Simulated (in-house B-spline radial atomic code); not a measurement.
# Fl⁸⁺: ionisation energy by several methods

One table from this session's results is given with a row withheld; the runs are named, their logs left out.

Method: scalar-relativistic (X2C), several functionals, spin-polarised; spherical all-electron atom at the radial basis limit. Code: in-house B-spline radial atomic code version 1.

## The atom as given

- element: flerovium (Z = 114)
- charge: +8
- electrons: 106
- configuration: [Rn] 5f14 6d5 7s1
- nucleus: Fermi, rms radius 6.104 fm

Outer shells as boxes (Hund's rule):

[Rn] 5f14 6d5 7s1
```
[Rn] core
5f [↑↓][↑↓][↑↓][↑↓][↑↓][↑↓][↑↓]
6d [↑ ][↑ ][↑ ][↑ ][↑ ]
7s [↑ ]
```

Where spins are not typed, each open shell is filled with up spins first.

The configuration is taken from the isoelectronic series, and need not be the lowest at this charge.

The first run:

Input settings:

```ini
Z = 114
electrons = 106.0
configuration = [Rn] 5f14 6d5 7s1
hamiltonian = x2c
method = b3lyp
spin_polarised = True
nucleus = fermi
rms_radius = 6.103572572549927
mass_number = 290
atomic_mass = 290.191875
speed_of_light = 137.035999084
```

Steps of the session up to this table: B3LYP, a global hybrid; SCAN, a meta-GGA; r2SCAN, a meta-GGA; revTPSS, a meta-GGA; LDA (PW92); TPSS, a meta-GGA; OLYP, a GGA.

One of the session's tables, all rows but one given; the rest of the session is left out.

| method | ΔSCF (eV) |
| --- | --- |
| LDA (PW92) | 113.41 |
| OLYP | 113.02 |
| SCAN | ? |
| r2SCAN | 112.96 |
| revTPSS | 112.78 |
| TPSS | 112.72 |
| B3LYP | 112.85 |

Q: Estimate the row for SCAN from the others.

The run gave: ΔSCF (eV): 112.58. In the column «ΔSCF (eV)» it is the lowest.

Limits of these values: Relativistic terms that a run leaves out are large in so heavy an atom.

Cost: 7 timed runs behind this took 0.41 to 0.76 s of wall time each (median 0.71 s), on one thread (processor not recorded).
